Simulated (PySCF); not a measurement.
# C6H3N3O3Ru ([Ru(CO)3(CNH)3]3+): the cost of one run

Computed with PySCF 2.14.0 and routines of our own; the level stands in each step. Atoms count from 0.

## 1. The system as given

16 atoms, charge 3, states of the metal's open shell are computed; geometry from: model geometry, bond lengths from ionic radii.

## 2. Ligand-field states: state-averaged CASSCF

Job settings and geometry (Å):

```
{"job": {"kind": "lf", "basis": {"metal": "x2c-TZVPall", "ligand": "x2c-SVPall"}, "nevpt": true}, "charge": 3, "metal": "Ru", "open_shell": "d5"}
Ru     0.000000     0.000000     0.000000
C      0.000000     0.000000     2.040000
O      0.000000     0.000000     3.180000
C      0.000000     0.000000    -2.060000
N      0.000000     0.000000    -3.220000
H      0.000000     0.000000    -4.230000
C      2.040000     0.000000     0.000000
O      3.180000     0.000000     0.000000
C     -2.060000     0.000000     0.000000
N     -3.220000     0.000000     0.000000
H     -4.230000     0.000000     0.000000
C      0.000000     2.040000     0.000000
O      0.000000     3.180000     0.000000
C     -0.000000    -2.060000     0.000000
N     -0.000000    -3.220000     0.000000
H     -0.000000    -4.230000     0.000000
```

With the program's defaults for keys left out, this is: state-averaged CASSCF of the metal d shell, SC-NEVPT2 on the averaged canonical orbitals, state-interaction spin-orbit coupling.

Launch:

```bash
$ OMP_NUM_THREADS=1 python lf_run.py task.json out
```

This one command runs all jobs of the session in turn.

Q: Estimate the wall time and peak memory of this first job on 1 thread of Arm Neoverse V2, shared host.

About 81 s, with a peak of 0.72 GiB.
